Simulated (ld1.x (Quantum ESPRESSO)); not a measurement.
**Vanadium: generating and testing a PAW potential**

Do these settings give a usable potential? It is generated, then checked for transferability, scattering, ghosts and hardness.

The numbers are computed with ld1.x (Quantum ESPRESSO) 7.5 (PBE, scalar-relativistic, spin-unpolarised reference atom).

### Step 1. Settings

The settings as typed:

```json
{
  "element": "vanadium (V, Z = 23)",
  "type": "PAW",
  "frozen core": "[Ne]",
  "valence charge": "13",
  "reference configuration": "3s2 3p6 3d3 4s2 4p0",
  "partial waves": "3s (bound): rcut 1.25, rcutus 1.55 bohr; 4s (bound): rcut 1.25, rcutus 1.55 bohr; 3p (bound): rcut 1.40, rcutus 1.65 bohr; 4p (bound, empty): rcut 1.40, rcutus 1.65 bohr; 3d (bound): rcut 1.85, rcutus 2.55 bohr; 3d channel at 0.4 Ry: rcut 1.85, rcutus 2.55 bohr",
  "local potential": "all-electron potential smoothed inside 1.15 bohr (lloc = -1)",
  "core correction": "Bessel-smoothed model core inside 0.85 bohr",
  "augmentation charge": "BESSEL, radius 1.30 bohr"
}
```

### Step 2. Generation

V.in

```
 &input
   title='V', zed=23., rel=1, dft='PBE', iswitch=3,
   config='[Ar] 3d3 4s2 4p0',
   nld=3, rlderiv=2.75, eminld=-7.0, emaxld=5.0, deld=0.02
 /
 &inputp
   pseudotype=3, lpaw=.true., tm=.true., lloc=-1, rcloc=1.15,
   nlcc=.true., new_core_ps=.true., rcore=0.85,
   which_augfun='BESSEL', rmatch_augfun=1.30,
   file_pseudopw='V.UPF', file_wfcaegen='ae.wfc', file_wfcncgen='nc.wfc', file_beta='beta', file_chi='chi', file_wfcusgen='us.wfc'
 /
6
3S  1  0   2.00   0.00  1.25  1.55  0.0
4S  2  0   2.00   0.00  1.25  1.55  0.0
3P  2  1   6.00   0.00  1.40  1.65  0.0
4P  3  1   0.00   0.00  1.40  1.65  0.0
3D  3  2   3.00   0.00  1.85  2.55  0.0
3D  3  2   0.00   0.40  1.85  2.55  0.0
 &test
   configts(1)='3s2 3p6 3d3 4s2 4p0'
 /
```

Started as:

```console
$ ld1.x < V.in > V.out
```

Output in V.out (without the banner and most projector matrices):

```text
     Program LD1 v.7.5
     --------------------------- All-electron run ----------------------------

     V
     scalar relativistic calculation

     atomic number is 23.00
     dft =PBE   lsd =0 sic =0 latt =0  beta=0.20 tr2=1.0E-14
     Exchange-correlation= PBE
                           (   1   4   3   4   0   0   0)
     mesh =1181 r(mesh) = 100.93793 a.u. xmin = -7.00 dx = 0.01250
     1 Ry =  13.60569312 eV, c = 137.03599908

     n l     nl                  e(Ry)          e(Ha)          e(eV)
     1 0     1S 1( 2.00)      -394.2962      -197.1481     -5364.6728
     2 0     2S 1( 2.00)       -44.2933       -22.1466      -602.6404
     2 1     2P 1( 6.00)       -36.9815       -18.4907      -503.1587
     3 0     3S 1( 2.00)        -5.1622        -2.5811       -70.2352
     3 1     3P 1( 6.00)        -3.2370        -1.6185       -44.0412
     3 2     3D 1( 3.00)        -0.3796        -0.1898        -5.1645
     4 0     4S 1( 2.00)        -0.3456        -0.1728        -4.7020
     4 1     4P 1( 0.00)        -0.1061        -0.0531        -1.4439

     final scf error:  5.2E-15 reached in  29 iterations

     Etot =   -1898.012815 Ry,    -949.006408 Ha,  -25823.779905 eV

     Ekin =    1915.596250 Ry,     957.798125 Ha,   26063.014723 eV
     Encl =   -4517.437358 Ry,   -2258.718679 Ha,  -61462.866401 eV
     Eh   =     794.052679 Ry,     397.026339 Ha,   10803.637071 eV
     Exc  =     -90.224385 Ry,     -45.112193 Ha,   -1227.565299 eV

     normalization and overlap integrals

     s(1S/1S) =  1.000000  <r> =   0.0664  <r2> =    0.0059  r(max) =   0.0435
     s(2S/2S) =  1.000000  <r> =   0.3082  <r2> =    0.1123  r(max) =   0.2565
     s(2P/2P) =  1.000000  <r> =   0.2741  <r2> =    0.0926  r(max) =   0.2074
     s(3S/3S) =  1.000000  <r> =   0.9484  <r2> =    1.0380  r(max) =   0.8204
     s(3P/3P) =  1.000000  <r> =   1.0166  <r2> =    1.2187  r(max) =   0.8411
     s(3D/3D) =  1.000000  <r> =   1.4490  <r2> =    2.8547  r(max) =   0.8954
     s(4S/4S) =  1.000000  <r> =   3.3503  <r2> =   12.9900  r(max) =   2.7580
     s(4P/4P) =  1.000000  <r> =   4.7239  <r2> =   26.4989  r(max) =   3.6310

     ------------------------ End of All-electron run ------------------------

     --------------------- Generating PAW atomic setup --------------------

      Generating local potential from pseudized AE potential:
      Matching radius rcloc =   1.1500

      Local pseudo, rcloc= 1.150 Estimated cut-off energy=    18.65 Ry

      Computing core charge for nlcc:

       r > 0.85 : true rho core
      Core charge pseudized with two Bessel functions
      Integrated core pseudo-charge :   0.84
      Wfc-us  3S rcutus= 1.552  Estimated cut-off energy=    22.42 Ry
      Wfc-us  4S rcutus= 1.552  Estimated cut-off energy=    45.67 Ry
      Wfc-us  3P rcutus= 1.632  Estimated cut-off energy=    31.53 Ry
      Wfc-us  4P rcutus= 1.632  Estimated cut-off energy=    58.55 Ry
      Wfc-us  3D rcutus= 2.559  Estimated cut-off energy=    17.94 Ry
      Wfc-us  3D rcutus= 2.559  Estimated cut-off energy=    32.71 Ry

     Required augmentation: BESSEL   radius:    1.300000
     Suggested rho cutoff for augmentation:  58.50 Ry

     Estimated PAW energy = -213.416573 Ryd

     The PAW screened D coefficients
     7.92571     3.92314     0.00000     0.00000     0.00000     0.00000
     3.92314     1.61619     0.00000     0.00000     0.00000     0.00000
     0.00000     0.00000    -0.42248     0.48090     0.00000     0.00000
     0.00000     0.00000     0.48090     0.12201     0.00000     0.00000
     0.00000     0.00000     0.00000     0.00000    -0.54139    -0.15578
     0.00000     0.00000     0.00000     0.00000    -0.15578    -1.28516

     The PAW descreened D coefficients (US)
     4.58855     1.08822     0.00000     0.00000     0.00000     0.00000
     1.08822     0.12098     0.00000     0.00000     0.00000     0.00000
     0.00000     0.00000     3.92115    -0.13456     0.00000     0.00000
     0.00000     0.00000    -0.13456    -0.43318     0.00000     0.00000
     0.00000     0.00000     0.00000     0.00000    10.93527     1.15275
     0.00000     0.00000     0.00000     0.00000     1.15275    -8.62640

     ------------------- End of pseudopotential generation -------------------

     [... the all-electron block is printed once more ...]


     Computing logarithmic derivative in   2.74087
     Computing logarithmic derivative in   2.74087
     Computing the partial wave expansion
     R is outside the sphere for l=    0 j= 0.00
     R is outside the sphere for l=    0 j= 0.00
     R is outside the sphere for l=    1 j= 0.00
     R is outside the sphere for l=    1 j= 0.00
     R is outside the sphere for l=    2 j= 0.00
     R is outside the sphere for l=    2 j= 0.00

     ---------------------- Testing the pseudopotential ----------------------

     V
     scalar relativistic calculation

     atomic number is 23.00   valence charge is 13.00
     dft = SLA  PW   PBX  PBC   lsd =0 sic =0 latt =0  beta=0.20 tr2=1.0E-14
     mesh =1181 r(mesh) = 100.93793 xmin = -7.00 dx = 0.01250

     n l     nl             e AE (Ry)        e PS (Ry)    De AE-PS (Ry)
     1 0     3S   1( 2.00)       -5.16220       -5.16217       -0.00003
     2 1     3P   1( 6.00)       -3.23697       -3.23694       -0.00003
     3 2     3D   1( 3.00)       -0.37958       -0.37956       -0.00002
     2 0     4S   1( 2.00)       -0.34559       -0.34558       -0.00000
     3 1     4P   1( 0.00)       -0.10613       -0.10612       -0.00000

     eps = 8.0E-15  iter = 11

     Etot =   -1898.012815 Ry,    -949.006408 Ha,  -25823.779905 eV
     Etotps =  -213.416540 Ry,    -106.708270 Ha,   -2903.679945 eV

     Ekin =     166.296723 Ry,      83.148362 Ha,    2262.582186 eV
     Encl =    -405.945687 Ry,    -202.972844 Ha,   -5523.172449 eV
     Ehrt =     116.456921 Ry,      58.228460 Ha,    1584.477123 eV
     Ecxc =     -90.224496 Ry,     -45.112248 Ha,   -1227.566805 eV
     (Ecc =      -1.332795 Ry,      -0.666397 Ha,     -18.133596 eV)

     ---------------------- End of pseudopotential test ----------------------
```

Run time: 2.6 s. Hardware: 1 thread of Neoverse-V1, shared host. This counts the later configuration tests of the new file too.

All-electron and pseudo partial waves u(r) = r·R(r), from the program's wave files:

```tsv
r (bohr)	4s AE	4s PS	3s AE	3s PS
0.128	0.0886	-0.1964	-0.3302	0.3444
0.255	0.1383	-0.3590	-0.5401	0.6555
0.382	-0.0181	-0.4648	0.0143	0.9101
0.510	-0.1745	-0.5021	0.6087	1.0911
0.638	-0.2546	-0.4721	0.9842	1.1875
0.765	-0.2570	-0.3903	1.1345	1.2018
0.893	-0.2036	-0.2759	1.1282	1.1462
1.020	-0.1186	-0.1511	1.0333	1.0398
1.148	-0.0187	-0.0290	0.8982	0.9029
1.275	0.0825	0.0810	0.7553	0.7582
1.402	0.1784	0.1785	0.6203	0.6211
1.530	0.2659	0.2659	0.4999	0.4999
1.658	0.3423	0.3423	0.3977	0.3977
1.785	0.4067	0.4067	0.3139	0.3139
1.912	0.4601	0.4601	0.2459	0.2459
2.040	0.5036	0.5036	0.1911	0.1911
2.168	0.5376	0.5376	0.1479	0.1479
2.295	0.5630	0.5630	0.1142	0.1142
2.422	0.5810	0.5810	0.0880	0.0880
2.550	0.5926	0.5926	0.0674	0.0674
2.678	0.5983	0.5983	0.0516	0.0516
2.805	0.5991	0.5991	0.0395	0.0395
2.932	0.5956	0.5956	0.0301	0.0301
3.060	0.5883	0.5883	0.0229	0.0229
3.188	0.5779	0.5779	0.0174	0.0174
3.315	0.5651	0.5651	0.0133	0.0133
```

### Step 3. Transferability test

V.test.in

```
 &input
   title='V', zed=23., rel=1, dft='PBE', iswitch=2,
   config='[Ar] 3d3 4s2 4p0'
 /
 &test
   file_pseudo='V.UPF', nconf=8,
   configts(1)='3s2 3p6 3d3 4s2 4p0',
   configts(2)='3s2 3p6 3d3 4s1 4p0',
   configts(3)='3s2 3p6 3d3 4s0 4p0',
   configts(4)='3s2 3p6 3d2 4s0 4p0',
   configts(5)='3s2 3p6 3d3.5 4s1.5 4p0',
   configts(6)='3s2 3p6 3d4 4s0 4p0',
   configts(7)='3s2 3p6 3d2 4s2 4p0',
   configts(8)='3s2 3p6 3d3 4s0 4p2'
 /
```

Started as:

```console
$ ld1.x < V.test.in > V.test.out
```

V.test.out, the pseudopotential blocks, each with the warnings that came before it:

```text
     ---------------------- Testing the pseudopotential ----------------------

     V
     scalar relativistic calculation

     atomic number is 23.00   valence charge is 13.00
     dft =SLA  PW   PBX  PBC   lsd =0 sic =0 latt =0  beta=0.20 tr2=1.0E-14
     mesh =1181 r(mesh) = 100.93793 xmin = -7.00 dx = 0.01250

     n l     nl             e AE (Ry)        e PS (Ry)    De AE-PS (Ry)
     1 0     3S   1( 2.00)       -5.16220       -5.16217       -0.00003
     2 1     3P   1( 6.00)       -3.23697       -3.23694       -0.00003
     3 2     3D   1( 3.00)       -0.37958       -0.37956       -0.00002
     2 0     4S   1( 2.00)       -0.34559       -0.34558       -0.00000
     3 1     4P   1( 0.00)       -0.10613       -0.10612       -0.00000

     eps = 8.0E-15  iter = 11

     Etot =   -1898.012815 Ry,    -949.006408 Ha,  -25823.779905 eV
     Etotps =  -213.416540 Ry,    -106.708270 Ha,   -2903.679945 eV

     Ekin =     166.296723 Ry,      83.148362 Ha,    2262.582186 eV
     Encl =    -405.945687 Ry,    -202.972844 Ha,   -5523.172449 eV
     Ehrt =     116.456921 Ry,      58.228460 Ha,    1584.477123 eV
     Ecxc =     -90.224496 Ry,     -45.112248 Ha,   -1227.566805 eV
     (Ecc =      -1.332795 Ry,      -0.666397 Ha,     -18.133596 eV)

     ---------------------- End of pseudopotential test ----------------------

     ---------------------- Testing the pseudopotential ----------------------

     V
     [...]
     n l     nl             e AE (Ry)        e PS (Ry)    De AE-PS (Ry)
     1 0     3S   1( 2.00)       -5.72074       -5.71874       -0.00200
     2 1     3P   1( 6.00)       -3.79624       -3.79461       -0.00164
     3 2     3D   1( 3.00)       -0.92848       -0.92617       -0.00230
     2 0     4S   1( 1.00)       -0.80115       -0.80066       -0.00049
     3 1     4P   1( 0.00)       -0.50232       -0.50219       -0.00013

     eps = 3.5E-15  iter = 25

     Etot =   -1897.444328 Ry,    -948.722164 Ha,  -25816.045246 eV
     Etotps =  -212.848176 Ry,    -106.424088 Ha,   -2895.946959 eV
     dEtot_ae =       0.568487 Ry
     dEtot_ps =       0.568364 Ry,   Delta E=       0.000123 Ry

     [...]
     ---------------------- End of pseudopotential test ----------------------

     ---------------------- Testing the pseudopotential ----------------------

     V
     [...]
     n l     nl             e AE (Ry)        e PS (Ry)    De AE-PS (Ry)
     1 0     3S   1( 2.00)       -6.37798       -6.37347       -0.00451
     2 1     3P   1( 6.00)       -4.45281       -4.44936       -0.00345
     3 2     3D   1( 3.00)       -1.56677       -1.56052       -0.00626  !
     2 0     4S   1( 0.00)       -1.30829       -1.30655       -0.00174
     3 1     4P   1( 0.00)       -0.95286       -0.95228       -0.00058

     eps = 3.0E-15  iter = 20

     Etot =   -1896.393595 Ry,    -948.196797 Ha,  -25801.749288 eV
     Etotps =  -211.798454 Ry,    -105.899227 Ha,   -2881.664772 eV
     dEtot_ae =       1.619221 Ry
     dEtot_ps =       1.618085 Ry,   Delta E=       0.001135 Ry

     [...]
     ---------------------- End of pseudopotential test ----------------------

     BEWARE! Errors in PS-KS equations
     Warning: n=1, l=0 expected 0 nodes, found 1
     Warning: n=2, l=0 expected 1 nodes, found 3
     Warning: n=2, l=1 expected 0 nodes, found 1
     ---------------------- Testing the pseudopotential ----------------------

     V
     [...]
     n l     nl             e AE (Ry)        e PS (Ry)    De AE-PS (Ry)
     1 0     3S   1( 2.00)       -7.62866       -6.40084       -1.22782  !
     2 1     3P   1( 6.00)       -5.68090       -5.30804       -0.37286  !
     3 2     3D   1( 2.00)       -2.71620       -3.41351        0.69732  !
     2 0     4S   1( 0.00)       -2.04038       -2.04038        0.00000
     3 1     4P   1( 0.00)       -1.60409       -1.60409        0.00000

     eps = 7.4E-15  iter = 17

     Etot =   -1894.269646 Ry,    -947.134823 Ha,  -25772.851498 eV
     Etotps =  -121.362177 Ry,     -60.681088 Ha,   -1651.216533 eV
     dEtot_ae =       3.743169 Ry
     dEtot_ps =      92.054363 Ry,   Delta E=     -88.311194 Ry

     [...]
     ---------------------- End of pseudopotential test ----------------------

     ---------------------- Testing the pseudopotential ----------------------

     V
     [...]
     n l     nl             e AE (Ry)        e PS (Ry)    De AE-PS (Ry)
     1 0     3S   1( 2.00)       -5.01131       -5.01341        0.00210
     2 1     3P   1( 6.00)       -3.09236       -3.09394        0.00157
     3 2     3D   1( 3.50)       -0.26499       -0.27028        0.00530  !
     2 0     4S   1( 1.50)       -0.31168       -0.31216        0.00048
     3 1     4P   1( 0.00)       -0.08962       -0.08945       -0.00017

     eps = 8.9E-15  iter = 21

     Etot =   -1898.008797 Ry,    -949.004398 Ha,  -25823.725234 eV
     Etotps =  -213.413610 Ry,    -106.706805 Ha,   -2903.640087 eV
     dEtot_ae =       0.004018 Ry
     dEtot_ps =       0.002929 Ry,   Delta E=       0.001089 Ry

     [...]
     ---------------------- End of pseudopotential test ----------------------

     BEWARE! Errors in PS-KS equations
     ---------------------- Testing the pseudopotential ----------------------

     V
     [...]
     n l     nl             e AE (Ry)        e PS (Ry)    De AE-PS (Ry)
     1 0     3S   1( 2.00)       -5.37892       -4.35800       -1.02092  !
     2 1     3P   1( 6.00)       -3.46785       -4.29743        0.82958  !
     3 2     3D   1( 4.00)       -0.66059       -0.66059        0.00000
     2 0     4S   1( 0.00)       -0.69797       -0.69797        0.00000
     3 1     4P   1( 0.00)       -0.42853       -0.42853        0.00000

     eps = 1.2E-15  iter = 13

     Etot =   -1897.483868 Ry,    -948.741934 Ha,  -25816.583212 eV
     Etotps =  -107.028141 Ry,     -53.514070 Ha,   -1456.192036 eV
     dEtot_ae =       0.528947 Ry
     dEtot_ps =     106.388399 Ry,   Delta E=    -105.859452 Ry

     [...]
     ---------------------- End of pseudopotential test ----------------------

     ---------------------- Testing the pseudopotential ----------------------

     V
     [...]
     n l     nl             e AE (Ry)        e PS (Ry)    De AE-PS (Ry)
     1 0     3S   1( 2.00)       -6.15200       -6.15413        0.00214
     2 1     3P   1( 6.00)       -4.20940       -4.21324        0.00384
     3 2     3D   1( 2.00)       -1.27950       -1.27549       -0.00401
     2 0     4S   1( 2.00)       -0.91946       -0.91769       -0.00178
     3 1     4P   1( 0.00)       -0.58514       -0.58621        0.00107

     eps = 2.1E-15  iter = 22

     Etot =   -1897.206208 Ry,    -948.603104 Ha,  -25812.805456 eV
     Etotps =  -212.613274 Ry,    -106.306637 Ha,   -2892.750954 eV
     dEtot_ae =       0.806607 Ry
     dEtot_ps =       0.803266 Ry,   Delta E=       0.003341 Ry

     [...]
     ---------------------- End of pseudopotential test ----------------------

     ---------------------- Testing the pseudopotential ----------------------

     V
     [...]
     n l     nl             e AE (Ry)        e PS (Ry)    De AE-PS (Ry)
     1 0     3S   1( 2.00)       -5.36114       -5.35857       -0.00257
     2 1     3P   1( 6.00)       -3.43588       -3.43408       -0.00180
     3 2     3D   1( 3.00)       -0.56504       -0.56076       -0.00428
     2 0     4S   1( 0.00)       -0.45707       -0.45632       -0.00075
     3 1     4P   1( 2.00)       -0.19417       -0.19409       -0.00007

     eps = 1.5E-15  iter = 27

     Etot =   -1897.509003 Ry,    -948.754502 Ha,  -25816.925197 eV
     Etotps =  -212.913288 Ry,    -106.456644 Ha,   -2896.832858 eV
     dEtot_ae =       0.503812 Ry
     dEtot_ps =       0.503252 Ry,   Delta E=       0.000560 Ry

     [...]
     ---------------------- End of pseudopotential test ----------------------
```

2 tests gave no usable energy difference (3s2 3p6 3d2 4s0 4p0; 3s2 3p6 3d4 4s0 4p0).

Energies count from the reference configuration 3s2 3p6 3d3 4s2 4p0; the error is all-electron less pseudo.

| valence configuration | charge | ΔE all-electron (eV) | error AE − PS (meV) |
| --- | --- | --- | --- |
| 3s2 3p6 3d3 4s1 4p0 | +1 | 7.735 | +1.7 |
| 3s2 3p6 3d3 4s0 4p0 | +2 | 22.031 | +15 |
| 3s2 3p6 3d3.5 4s1.5 4p0 | 0 | 0.055 | +15 |
| 3s2 3p6 3d2 4s2 4p0 | +1 | 10.974 | +45 |
| 3s2 3p6 3d3 4s0 4p2 | 0 | 6.855 | +7.6 |

### Step 4. Scattering by logarithmic derivatives

Taken from the files of the generation run. The phase is arctan(r·u′/u) with u = r·R, unwrapped, with energies in Ry. A pole is an energy at which the radial function vanishes at the test radius. The pseudo phase is shifted by a multiple of π to meet the all-electron one at the reference energy. Levels narrower than the energy grid can be missing from the poles. Left out: p, d, where the overlap operator is not positive , so their phases aren't trusted. The last column is the largest difference on the grid between −1 and +1 Ry.

```tsv
channel	radius (bohr)	reference (Ry)	poles AE	poles PS	window around the reference with phases within 0.05 rad (Ry)	largest difference near zero (rad)
s	2.74	-0.35	-5.15, 1.70	-5.15, 1.71	below 4.9	0.000
```

Phases (rad) along the scan:

```tsv
E (Ry)	s AE	s PS
-7.00	1.423	1.423
-6.48	1.415	1.415
-5.96	1.406	1.406
-5.44	1.389	1.389
-4.92	-1.738	-1.738
-4.40	-1.760	-1.760
-3.88	-1.777	-1.777
-3.36	-1.798	-1.798
-2.84	-1.826	-1.826
-2.32	-1.866	-1.866
-1.80	-1.930	-1.930
-1.28	-2.050	-2.050
-0.76	-2.355	-2.355
-0.24	-3.378	-3.378
0.28	-4.275	-4.275
0.80	-4.542	-4.542
1.32	-4.658	-4.658
1.84	-4.729	-4.729
2.36	-4.785	-4.784
2.88	-4.838	-4.838
3.40	-4.903	-4.902
3.92	-5.001	-4.997
4.44	-5.197	-5.186
4.96	-5.804	-5.752
```

### Step 5. Plane-wave convergence, by spherical Bessel functions

This step uses the generator's waves and projectors in a separate script. Basis: spherical Bessel functions vanishing at 20 bohr, q² up to the cutoff; potential fixed at the reference.

No cutoffs are read. The overlap operator is not positive in p, d (lowest eigenvalue -0.871), so the test is not defined there. The ghost test is not conclusive.

### Step 6. What came out

| quantity | value |
| --- | --- |
| cutoffs | not determined |
| bound ghosts | not determined |
| largest test error (AE − PS) | +45 meV, for 3s2 3p6 3d2 4s2 4p0 (2 tests unsolved) |
| largest phase difference near zero energy, channels read | 0.000 rad |
| lowest eigenvalue of the overlap (Bessel basis) | -0.871 (d) |

**Reading.** The overlap operator is not positive definite in p, d, so a plane-wave run would break down once the basis is large enough. The worst unpolarised test, 3s2 3p6 3d2 4s2 4p0, is off by 45 meV on 11.0 eV; by total energies transferability rates as fair where solved. Of the tests 2 gave no usable energy difference, which is a warning in itself. No cutoffs are read. Ghosts could not be judged. Near zero energy the phases of the channels with partial waves that could be evaluated agree within 0.001 rad. These are tests on the free atom; a crystal test is still owed.
